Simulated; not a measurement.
# Si2Bi2Te: a trial structure relaxed

Aim: relax a trial structure of Si2Bi2Te and see where it ends.

Method: DFT PBE, scalar-relativistic, plane waves, PAW.

## (1) The structure to begin with

Symmetry: P6mm, No. 183, hexagonal system. Conventional cell: a = 4.241 Å, b = 4.241 Å, c = 8.644 Å, α = 90.00°, β = 90.00°, γ = 120.00°. Si (site symmetry 6mm) is surrounded by 1 Si at 1.88 Å. Around Bi (site symmetry 3m) lie 3 Bi at 2.45 Å and 3 Te at 2.66 Å. Around Te (site symmetry 6mm) lie 6 Bi at 2.66 Å.

As a file:

```cif
data_structure
_symmetry_space_group_name_H-M 'P 1'
_symmetry_Int_Tables_number 1
_cell_length_a 4.2413
_cell_length_b 4.2413
_cell_length_c 8.6437
_cell_angle_alpha 90.000
_cell_angle_beta 90.000
_cell_angle_gamma 120.000
_cell_volume 134.66
loop_
_atom_site_label
_atom_site_type_symbol
_atom_site_fract_x
_atom_site_fract_y
_atom_site_fract_z
_atom_site_occupancy
Si1 Si 0.00000 0.00000 0.91415 1
Si2 Si 0.00000 0.00000 0.69665 1
Bi1 Bi 0.33333 0.66667 0.45906 1
Bi2 Bi 0.66667 0.33333 0.45906 1
Te1 Te 0.00000 0.00000 0.33875 1
```

The cell is invented: random cell by space group and Wyckoff sites (P6mm, No. 183). Lengths come from tabulated atomic sizes and are only a guess.

## (2) Probe: one point on a coarse mesh

The input, input.yaml:

```yaml
crystal:
  lattice:
    - [4.24129569, 0.0, 0.0]
    - [-2.12064784, 3.67306981, 0.0]
    - [0.0, 0.0, 8.64373855]
  atoms:
    - { symbol: Si, position: [0.0, 0.0, 0.91415119] }
    - { symbol: Si, position: [0.0, 0.0, 0.69665008] }
    - { symbol: Bi, position: [0.33333333, 0.66666667, 0.4590589] }
    - { symbol: Bi, position: [0.66666667, 0.33333333, 0.4590589] }
    - { symbol: Te, position: [0.0, 0.0, 0.3387499] }
basis:
  ecutwfc: 420
kpoints:
  mp_grid: { grid: [6, 6, 2] }
hamiltonian:
  xc: pbe
scf:
  occupations: { method: gaussian, width: 0.1 }
  lower_state_search: "off"
output:
  forces: true
  stress: true
  eigenvalues: true
```

Started as:

```bash
dft run input.yaml --threads 1 --pin off --max-ram 2560MiB --backend cpu --events-out ev --progress --plain --runs-dir out
```

Standard output, shortened:

```text
Warning: RAYON_NUM_THREADS=1 ignored (pool sized by the plan → 1); use --threads N
[...]
Pseudopotentials: kind: paw
Pseudopotential: Si, paw, valence charge 4, recommended cutoff 420 eV (normal), Si.paw
Pseudopotential: Bi, paw, valence charge 15, recommended cutoff 420 eV (normal), Bi.paw
Pseudopotential: Te, paw, valence charge 16, recommended cutoff 420 eV (normal), Te.paw
Functional definition: PBE
[...]
Crystal: 5 atoms, lattice volume = 134.657 Å³
Basis set: ecut = 420 eV, 2627 PW (Γ), exchange–correlation on 60×60×120 points (8 copies of the dense FFT grid, shifted against one another)
Bands: 33, of which v1, the nominal top of the filled ones, is band 27 counted from 1 (26 counted from 0)
[...]
SCF converged after 10 iterations
Free energy (F): -33025.313892 eV
[...]
E sigma→0 (E₀):  -33025.296482 eV
Entropy (-TS):   -0.034820 eV (-6.964 meV/atom)
Fermi energy:    9.443594 eV
[...]
--- Forces (eV/Å), atoms counted from 1 ---
  atom   1  Si    -0.00000000     0.00000000     8.25688955
  atom   2  Si     0.00000000     0.00000000    -7.54666044
  atom   3  Bi    -0.00000000     0.00000000     4.92019838
  atom   4  Bi     0.00000000    -0.00000000     4.92019838
  atom   5  Te     0.00000000     0.00000000   -10.55052396
[...]
--- Stress (GPa, compression-positive) ---
       78.157183      -0.000000       0.000000
       -0.000000      78.157183       0.000000
        0.000000       0.000000      30.819075
  P = ⅓ Tr σ = 62.3778 GPa (623.778 kbar)
--- Band table (eV; the first three rows and the last of 14) ---
[...]
```

Wall time 12 s (1 thread of Intel Xeon at 2.50GHz (Skylake/Cascade Lake), shared host); peak memory 0.39 GiB.

From the probe: pressure 62.4 GPa, largest force 10.55 eV/Å, gap on this mesh none (metal). A guess like this is first relaxed loosely on the coarse mesh.

## (3) A loose first relaxation

input.yaml, as its differences from that of step 2:

```diff
@@ -24 +24,6 @@
   eigenvalues: true
+relax:
+  adjacent_minimum: "off"
+  f_tol: 0.04
+  max_steps: 70
+  cell: { stress_tol: 0.4 }
```

Started as:

```bash
dft run input.yaml --threads 1 --pin off --max-ram 2560MiB --backend cpu --events-out ev --progress --plain --runs-dir out
```

Standard output:

```text
Warning: RAYON_NUM_THREADS=1 ignored (pool sized by the plan → 1); use --threads N
Engine: dft, x86_64-unknown-linux-gnu
[... 5 set-up lines as earlier in the session ...]
  parameter kappa = 0.804
  parameter beta = 0.06672455060314922
  exchange = pbe_x(kappa = kappa, mu = beta*pi^2/3)
  correlation = pbe_c(beta = beta)
Crystal: 5 atoms, lattice volume = 134.657 Å³
Basis set: ecut = 420 eV, 2627 PW (Γ), exchange–correlation on 60×60×120 points (8 copies of the dense FFT grid, shifted against one another)
Bands: 33, of which v1, the nominal top of the filled ones, is band 27 counted from 1 (26 counted from 0)
Symmetry: 12 space group operations
Space group: P6mm (ITA 183), of the structure as read, at distance tolerance 5.1e-5 Å
k-points: 14 of 72
Non-local potential: Si, projectors of the file, l = 0: 2, l = 1: 2, l = 2: 2
Non-local potential: Bi, projectors of the file, l = 0: 2, l = 1: 2, l = 2: 2, l = 3: 2
Non-local potential: Te, projectors of the file, l = 0: 2, l = 1: 2, l = 2: 2, l = 3: 2
PAW form: soft (Blöchl's): semilocal exchange-correlation on the pseudo side does not see the compensation charge
PAW one-centre angular grid: Si, 110 points (default); XC on 64 Gauss nodes
PAW one-centre angular grid: Bi, 590 points (default); XC on 64 Gauss nodes
PAW one-centre angular grid: Te, 590 points (default); XC on 64 Gauss nodes
Initial density: superposition of atomic densities (neutral atoms: chi_scale 0, normalization atom), corrected by the library's trained network
Initial wavefunctions: pseudopotential atomic-orbital guess
Functional: x = pbe(κ = 0.804, μ = 0.2195149727645171), c = pbe(β = 0.06672455060314922)
SCF iter   1: F=—  HF=-33025.415393 eV  |F-HF|=—  |Δ(HF+E_count)|=         —  Δρ=9.62e-3  dr2=9.64e-1  ethr=1.77e-3  ⟨swp⟩=10.1  Hψ=2602  notcnv=0
preconditioner: auto → LDOS  [metal: Δε(μ)=0.067 eV  Ē_g=7.895 eV  σ=0.100 eV  W_gap=0.35  n_scr=36 (ndim 8)  ℏωp=15.0 eV  f_vac=0.098  D(μ)=6.10/eV (n_scr^D=48)  β→1.0]
SCF iter   2: F=—  HF=-33025.324148 eV  |F-HF|=—  |Δ(HF+E_count)|=   9.12e-2  Δρ=5.36e-3  dr2=5.44e-2  ethr=1.77e-3  ⟨swp⟩=2.6  Hψ=644  notcnv=0  defer=13
SCF iter   3: F=—  HF=-33025.324312 eV  |F-HF|=—  |Δ(HF+E_count)|=   1.65e-4  Δρ=3.54e-3  dr2=8.82e-2  ethr=1.01e-4  ⟨swp⟩=2.1  Hψ=899  notcnv=0  defer=13
SCF iter   4: F=—  HF=-33025.314865 eV  |F-HF|=—  |Δ(HF+E_count)|=   9.45e-3  Δρ=1.44e-3  dr2=5.60e-3  ethr=1.01e-4  ⟨swp⟩=2.1  Hψ=876  notcnv=0  defer=13
SCF iter   5: F=—  HF=-33025.313897 eV  |F-HF|=—  |Δ(HF+E_count)|=   9.68e-4  Δρ=5.60e-4  dr2=7.17e-4  ethr=1.04e-5  ⟨swp⟩=2.1  Hψ=830  notcnv=0  defer=13
SCF iter   6: F=—  HF=-33025.313858 eV  |F-HF|=—  |Δ(HF+E_count)|=   3.91e-5  Δρ=1.97e-4  dr2=7.92e-5  ethr=1.33e-6  ⟨swp⟩=2.0  Hψ=802  notcnv=0  defer=13
SCF iter   7: F=—  HF=-33025.313892 eV  |F-HF|=—  |Δ(HF+E_count)|=   3.41e-5  Δρ=4.90e-5  dr2=6.42e-6  ethr=1.47e-7  ⟨swp⟩=2.0  Hψ=602  notcnv=0  defer=13
SCF iter   8: F=—  HF=-33025.313892 eV  |F-HF|=—  |Δ(HF+E_count)|=   3.36e-7  Δρ=1.65e-5  dr2=5.62e-7  ethr=1.19e-8  ⟨swp⟩=3.0  Hψ=870  notcnv=0  defer=13
SCF iter   9: F=—  HF=-33025.313892 eV  |F-HF|=—  |Δ(HF+E_count)|=   6.26e-8  Δρ=7.53e-6  dr2=1.23e-7  ethr=1.85e-10  ⟨swp⟩=12.2  Hψ=2619  notcnv=0
SCF iter  10: F=-33025.313892 eV  HF=-33025.313892 eV  |F-HF|=1.46e-8  |Δ(HF+E_count)|=   1.35e-8  Δρ=2.83e-6  dr2=2.16e-8  ethr=1.85e-10  ⟨swp⟩=5.0  Hψ=1761  notcnv=0
SCF 1 converged in 10 iterations: F = -33025.313892 eV  dr2 = 2.16e-8
relax step   1: F+E_penalty+E_count = -33025.31389182 eV  Δ(F+E_penalty+E_count) = +0.000e0 eV  max|allowed force component| = 1.055e1 eV/Å  Δτ_max = 0.0000 Å  P = +62.378 GPa  Ω = 134.657 Å³  (10 SCF iters, dr2 threshold 1.00e-7 eV, accepted)
[... from here on, the SCF cycles and remarks between the steps are left out ...]
relax step   2: F+E_penalty+E_count = -33033.27338709 eV  Δ(F+E_penalty+E_count) = -7.959e0 eV  max|allowed force component| = 5.572e0 eV/Å  Δτ_max = 0.1946 Å  P = +31.377 GPa  Ω = 149.829 Å³  energy of the carried Pulay correction = -4.543e-3 eV  (7 SCF iters, dr2 threshold 5.00e-7 eV, accepted)
relax step   3: F+E_penalty+E_count = -33037.19072861 eV  Δ(F+E_penalty+E_count) = -3.917e0 eV  max|allowed force component| = 2.466e0 eV/Å  Δτ_max = 0.1675 Å  P = +14.568 GPa  Ω = 166.407 Å³  energy of the carried Pulay correction = -8.987e-3 eV  (8 SCF iters, dr2 threshold 5.00e-7 eV, accepted)
relax step   4: F+E_penalty+E_count = -33038.91877034 eV  Δ(F+E_penalty+E_count) = -1.728e0 eV  max|allowed force component| = 1.298e0 eV/Å  Δτ_max = 0.1170 Å  P = +6.197 GPa  Ω = 180.023 Å³  energy of the carried Pulay correction = -1.229e-2 eV  (8 SCF iters, dr2 threshold 5.00e-7 eV, accepted)
relax step   5: F+E_penalty+E_count = -33039.86027394 eV  Δ(F+E_penalty+E_count) = -9.415e-1 eV  max|allowed force component| = 1.477e0 eV/Å  Δτ_max = 0.1798 Å  P = +2.528 GPa  Ω = 184.144 Å³  energy of the carried Pulay correction = -1.324e-2 eV  (8 SCF iters, dr2 threshold 5.00e-7 eV, accepted)
relax step   6: F+E_penalty+E_count = -33040.24487561 eV  Δ(F+E_penalty+E_count) = -3.846e-1 eV  max|allowed force component| = 1.045e0 eV/Å  Δτ_max = 0.1948 Å  P = +2.031 GPa  Ω = 185.656 Å³  energy of the carried Pulay correction = -1.358e-2 eV  (7 SCF iters, dr2 threshold 5.00e-7 eV, accepted)
relax step   7: F+E_penalty+E_count = -33040.38009794 eV  Δ(F+E_penalty+E_count) = -1.352e-1 eV  max|allowed force component| = 5.694e-1 eV/Å  Δτ_max = 0.0891 Å  P = +0.411 GPa  Ω = 190.612 Å³  energy of the carried Pulay correction = -1.468e-2 eV  (7 SCF iters, dr2 threshold 5.00e-7 eV, accepted)
relax step   8: F+E_penalty+E_count = -33040.45130481 eV  Δ(F+E_penalty+E_count) = -7.121e-2 eV  max|allowed force component| = 5.700e-1 eV/Å  Δτ_max = 0.1665 Å  P = -0.036 GPa  Ω = 195.166 Å³  energy of the carried Pulay correction = -1.565e-2 eV  (8 SCF iters, dr2 threshold 5.00e-7 eV, accepted)
relax step   9: F+E_penalty+E_count = -33040.48617733 eV  Δ(F+E_penalty+E_count) = -3.487e-2 eV  max|allowed force component| = 2.021e-1 eV/Å  Δτ_max = 0.0675 Å  P = +0.055 GPa  Ω = 194.179 Å³  energy of the carried Pulay correction = -1.544e-2 eV  (6 SCF iters, dr2 threshold 5.00e-7 eV, accepted)
relax step  10: F+E_penalty+E_count = -33040.57009412 eV  Δ(F+E_penalty+E_count) = -8.392e-2 eV  max|allowed force component| = 3.529e-1 eV/Å  Δτ_max = 0.1957 Å  P = +0.092 GPa  Ω = 193.171 Å³  energy of the carried Pulay correction = -1.523e-2 eV  (7 SCF iters, dr2 threshold 5.00e-7 eV, accepted)
relax step  11: F+E_penalty+E_count = -33040.63730806 eV  Δ(F+E_penalty+E_count) = -6.721e-2 eV  max|allowed force component| = 2.449e-1 eV/Å  Δτ_max = 0.1950 Å  P = -0.100 GPa  Ω = 193.876 Å³  energy of the carried Pulay correction = -1.538e-2 eV  (6 SCF iters, dr2 threshold 5.00e-7 eV, accepted)
relax step  12: F+E_penalty+E_count = -33040.66896024 eV  Δ(F+E_penalty+E_count) = -3.165e-2 eV  max|allowed force component| = 1.685e-1 eV/Å  Δτ_max = 0.1495 Å  P = -0.199 GPa  Ω = 199.643 Å³  energy of the carried Pulay correction = -1.659e-2 eV  (6 SCF iters, dr2 threshold 5.00e-7 eV, accepted)
relax step  13: F+E_penalty+E_count = -33040.69293165 eV  Δ(F+E_penalty+E_count) = -2.397e-2 eV  max|allowed force component| = 1.072e-1 eV/Å  Δτ_max = 0.1945 Å  P = -0.222 GPa  Ω = 199.648 Å³  energy of the carried Pulay correction = -1.659e-2 eV  (7 SCF iters, dr2 threshold 5.00e-7 eV, accepted)
relax step  14: F+E_penalty+E_count = -33040.72755908 eV  Δ(F+E_penalty+E_count) = -3.463e-2 eV  max|allowed force component| = 1.653e-1 eV/Å  Δτ_max = 0.1955 Å  P = -0.115 GPa  Ω = 198.501 Å³  energy of the carried Pulay correction = -1.636e-2 eV  (6 SCF iters, dr2 threshold 5.00e-7 eV, accepted)
relax step  15: F+E_penalty+E_count = -33040.79428758 eV  Δ(F+E_penalty+E_count) = -6.673e-2 eV  max|allowed force component| = 4.705e-1 eV/Å  Δτ_max = 0.1936 Å  P = -0.125 GPa  Ω = 196.849 Å³  energy of the carried Pulay correction = -1.601e-2 eV  (7 SCF iters, dr2 threshold 5.00e-7 eV, accepted)
relax step  16: F+E_penalty+E_count = -33040.85186561 eV  Δ(F+E_penalty+E_count) = -5.758e-2 eV  max|allowed force component| = 4.609e-1 eV/Å  Δτ_max = 0.1947 Å  P = +0.166 GPa  Ω = 194.452 Å³  energy of the carried Pulay correction = -1.550e-2 eV  (7 SCF iters, dr2 threshold 5.00e-7 eV, accepted)
relax step  17: F+E_penalty+E_count = -33040.70126658 eV  Δ(F+E_penalty+E_count) = +1.506e-1 eV  max|allowed force component| = 1.318e0 eV/Å  Δτ_max = 0.1137 Å  P = +1.080 GPa  Ω = 189.907 Å³  energy of the carried Pulay correction = -1.452e-2 eV  (7 SCF iters, dr2 threshold 5.00e-7 eV, rejected (line search))
relax step  18: F+E_penalty+E_count = -33040.88016698 eV  Δ(F+E_penalty+E_count) = -2.830e-2 eV  max|allowed force component| = 1.302e-1 eV/Å  Δτ_max = 0.0389 Å  P = -0.330 GPa  Ω = 195.270 Å³  energy of the carried Pulay correction = -1.568e-2 eV  (9 SCF iters, accepted)
relax step  19: F+E_penalty+E_count = -33040.88218595 eV  Δ(F+E_penalty+E_count) = -2.019e-3 eV  max|allowed force component| = 2.839e-2 eV/Å  Δτ_max = 0.0245 Å  P = +0.108 GPa  Ω = 194.569 Å³  energy of the carried Pulay correction = -1.553e-2 eV  (5 SCF iters, dr2 threshold 5.00e-7 eV, accepted)
relax step  20: F+E_penalty+E_count = -33041.12996990 eV  Δ(F+E_penalty+E_count) = -2.478e-1 eV  max|allowed force component| = 2.889e-2 eV/Å  Δτ_max = 0.0000 Å  P = +2.054 GPa  Ω = 194.569 Å³  stress off target by 2.90e0 GPa  SCF on the basis re-selected at this cell (its energy is not comparable with the rows above)  (8 SCF iters)
relax step  21: F+E_penalty+E_count = -33041.25781602 eV  Δ(F+E_penalty+E_count) = -1.278e-1 eV  max|allowed force component| = 2.772e-1 eV/Å  Δτ_max = 0.0576 Å  P = +0.402 GPa  Ω = 209.602 Å³  energy of the carried Pulay correction = -2.218e-3 eV  (6 SCF iters, dr2 threshold 5.00e-7 eV, accepted)
relax step  22: F+E_penalty+E_count = -33041.25339975 eV  Δ(F+E_penalty+E_count) = +4.416e-3 eV  max|allowed force component| = 6.454e-1 eV/Å  Δτ_max = 0.1948 Å  P = +0.244 GPa  Ω = 222.356 Å³  energy of the carried Pulay correction = -4.706e-3 eV  (7 SCF iters, dr2 threshold 5.00e-7 eV, rejected (line search))
relax step  23: F+E_penalty+E_count = -33041.28159120 eV  Δ(F+E_penalty+E_count) = -2.378e-2 eV  max|allowed force component| = 8.237e-2 eV/Å  Δτ_max = 0.0949 Å  P = +0.045 GPa  Ω = 217.747 Å³  energy of the carried Pulay correction = -3.734e-3 eV  (8 SCF iters, accepted)
relax step  24: F+E_penalty+E_count = -33041.28563401 eV  Δ(F+E_penalty+E_count) = -4.043e-3 eV  max|allowed force component| = 2.393e-2 eV/Å  Δτ_max = 0.0799 Å  P = +0.013 GPa  Ω = 223.587 Å³  energy of the carried Pulay correction = -4.968e-3 eV  (6 SCF iters, dr2 threshold 4.24e-7 eV, accepted)
relax step  25: F+E_penalty+E_count = -33041.28948573 eV  Δ(F+E_penalty+E_count) = -3.852e-3 eV  max|allowed force component| = 2.481e-2 eV/Å  Δτ_max = 0.0000 Å  P = +0.003 GPa  Ω = 223.587 Å³  stress off target by 6.16e-3 GPa  SCF on the basis re-selected at this cell (its energy is not comparable with the rows above)  (8 SCF iters)
basis re-selected at this cell: Δ(F+E_penalty+E_count) = -3.852e-3 eV, ΔP = -0.010 GPa vs the last step (what re-selecting the basis moved, of the pressure what is left beyond the Pulay correction that the steps carried, after the strain that the cell walked since its last selection, with what the two solves' SCF thresholds leave and, on support functions, any second-order correction that the steps lacked; it is no measure of the basis error at this ecutwfc). The dense FFT grid was sized anew with the basis: this SCF ran on 40×40×60 points, the steps before it on 36×36×60, so part of this shift can come from that change (see relax.cell in the input reference). This SCF's stress stands 6.16e-3 GPa from its target on what of the cell is left free (relax.cell.stress_tol is 4.00e-1 GPa) and its largest allowed force component is 2.48e-2 eV/Å (relax.f_tol is 4.00e-2 eV/Å): within both
SCF converged after 8 iterations
Free energy (F): -33041.289486 eV
Harris-Foulkes:  -33041.289486 eV  (|F-HF|=1.31e-9)
Internal energy: -33041.283610 eV  (E = F + TS)
E sigma→0 (E₀):  -33041.286548 eV
Entropy (-TS):   -0.005876 eV (-1.175 meV/atom)
Fermi energy:    3.824065 eV
--- Per-component energies (eV) ---
  E_band       = -740.033791
  E_kinetic    = 857.608891
  E_local      = -6928.495620  (includes V_loc(G=0)·N_el)
  E_nonlocal   = 861.888279
  E_hartree    = 2952.371664
  E_xc         = -533.093316
  E_vxc        = -480.080537  (∫ρ·V_xc dr)
  E_paw        = -27012.667609  (= ΣΔE_a)
  E_vpaw       = -955.696512  (= ΣTr[D̂ρ^β])
  E_aug_tail   = -0.001046  (compensation charges beyond the density's cutoff)
  E_ewald      = -3238.894852
  E_smearing   = -0.005876  (= −TS)
  E_closure    = -0.000000  (closes the sum)
  Σ components = -33041.289486   (vs F -33041.289486, Δ=0.00e0)
--- Forces (eV/Å), atoms counted from 1 ---
  atom   1  Si    -0.00000000     0.00000000     0.01173247
  atom   2  Si    -0.00000000     0.00000000     0.00695299
  atom   3  Bi     0.00000000     0.00000000     0.00306200
  atom   4  Bi    -0.00000000    -0.00000000     0.00306200
  atom   5  Te     0.00000000    -0.00000000    -0.02480770
  max |Σ_I F_I| component: 1.75e-6 eV/Å
--- Stress (GPa, compression-positive) ---
        0.001151      -0.000000       0.000000
       -0.000000       0.001151       0.000000
        0.000000       0.000000       0.006163
  P = ⅓ Tr σ = 0.0028 GPa (0.028 kbar)
--- Band table (eV; the first three rows and the last of 14) ---
  k-point 0: bands = ["-32.4966", "-32.4051", "-32.4051", "-32.2546", "-32.2546", "-19.3485", "-19.3485", "-19.2642", "-19.2258", "-19.2258", "-19.2221", "-19.2221", "-19.1338", "-19.1338", "-19.0799", "-9.1163", "-7.1001", "-4.9230", "-3.7769", "-2.2173", "0.7955", "0.7955", "0.8567", "0.8567", "1.0528", "2.8749", "2.8749", "3.2367", "4.9330", "5.2348", "5.2348", "5.3072", "7.8299"]
[... 3 lines left out ...]
--- Relaxed structure (23 steps of the walk, 21 accepted, 2 SCFs on fresh bases) ---
  F+E_penalty+E_count = -33041.28948573 eV   max|allowed force component| = 2.481e-2 eV/Å   (the final SCF, on the basis selected at the relaxed cell)
  cell:  # Å, volume = 223.5875 Å³
    - [5.416031544821076, -3.6863113229135067e-9, 2.523296430323742e-33]
    - [-2.7080157692180986, 4.690420907356084, -4.0219498659611115e-33]
    - [-9.689486673577798e-33, -4.330496837353202e-34, 8.801454665226949]
  atoms:
    - { symbol: Si, position: [-4.6496274569709614e-34, -1.594861308476858e-34, 0.8374084057748574] }
    - { symbol: Si, position: [-2.3818380159481018e-34, 1.0486759245867582e-34, 0.5697300406600406] }
    - { symbol: Bi, position: [0.33333333333333337, 0.6666666666666669, 0.67933364325347] }
    - { symbol: Bi, position: [0.6666666666666665, 0.33333333333333337, 0.67933364325347] }
    - { symbol: Te, position: [6.626940793967558e-34, -1.5948612996143398e-34, 0.10186323705816273] }
```

Wall time 6.1 min (1 thread of Intel Xeon at 2.50GHz (Skylake/Cascade Lake), shared host); peak memory 0.49 GiB.

The steps of the relaxation:

| step | E - E(step 1) (eV/cell) | largest force component (eV/Å) | pressure (GPa) | volume (Å³) |
| --- | --- | --- | --- | --- |
| 1 | 0.0000 | 10.5505 | 62.38 | 134.66 |
| 2 | -7.9595 | 5.5716 | 31.38 | 149.83 |
| 3 | -11.8768 | 2.4664 | 14.57 | 166.41 |
| 4 | -13.6049 | 1.2978 | 6.20 | 180.02 |
| 5 | -14.5464 | 1.4769 | 2.53 | 184.14 |
| 6 | -14.9310 | 1.0449 | 2.03 | 185.66 |
| 7 | -15.0662 | 0.5694 | 0.41 | 190.61 |
| 8 | -15.1374 | 0.5700 | -0.04 | 195.17 |
| 9 | -15.1723 | 0.2021 | 0.06 | 194.18 |
| 10 | -15.2562 | 0.3529 | 0.09 | 193.17 |
| 11 | -15.3234 | 0.2449 | -0.10 | 193.88 |
| 12 | -15.3551 | 0.1685 | -0.20 | 199.64 |
| 13 | -15.3790 | 0.1072 | -0.22 | 199.65 |
| 14 | -15.4137 | 0.1653 | -0.11 | 198.50 |
| 15 | -15.4804 | 0.4705 | -0.13 | 196.85 |
| 16 | -15.5380 | 0.4609 | 0.17 | 194.45 |
| 17 | -15.3874 | 1.3175 | 1.08 | 189.91 |
| 18 | -15.5663 | 0.1302 | -0.33 | 195.27 |
| 19 | -15.5683 | 0.0284 | 0.11 | 194.57 |
| 20 | -15.8161 | 0.0289 | 2.05 | 194.57 |
| 21 | -15.9439 | 0.2772 | 0.40 | 209.60 |
| 22 | -15.9395 | 0.6454 | 0.24 | 222.36 |
| 23 | -15.9677 | 0.0824 | 0.05 | 217.75 |
| 24 | -15.9717 | 0.0239 | 0.01 | 223.59 |
| 25 | -15.9756 | 0.0248 | 0.00 | 223.59 |

Step 1 is the start. Steps 20, 25 each repeat the geometry before them on a plane-wave basis chosen anew, so the energy can jump there without any move. Steps 17, 22 were tried and not accepted.

|  | before | after | change |
| --- | --- | --- | --- |
| a (Å) | 4.241 | 5.416 | +27.7 % |
| b (Å) | 4.241 | 5.416 | +27.7 % |
| c (Å) | 8.644 | 8.801 | +1.8 % |
| volume (Å³/atom) | 26.93 | 44.72 | +66.0 % |
| shortest distance (Å) | 1.880 | 2.328 | +23.8 % |
| space group (0.01 Å) | P6mm | P6mm | same |

The end holds layers, chains or molecules that no bond joins, and this functional has no dispersion term, so the space between them comes out too large.

The run keeps the 12 symmetry operations of the start, so it could not have lowered the symmetry.

(Part 1 of 4 ends here.)
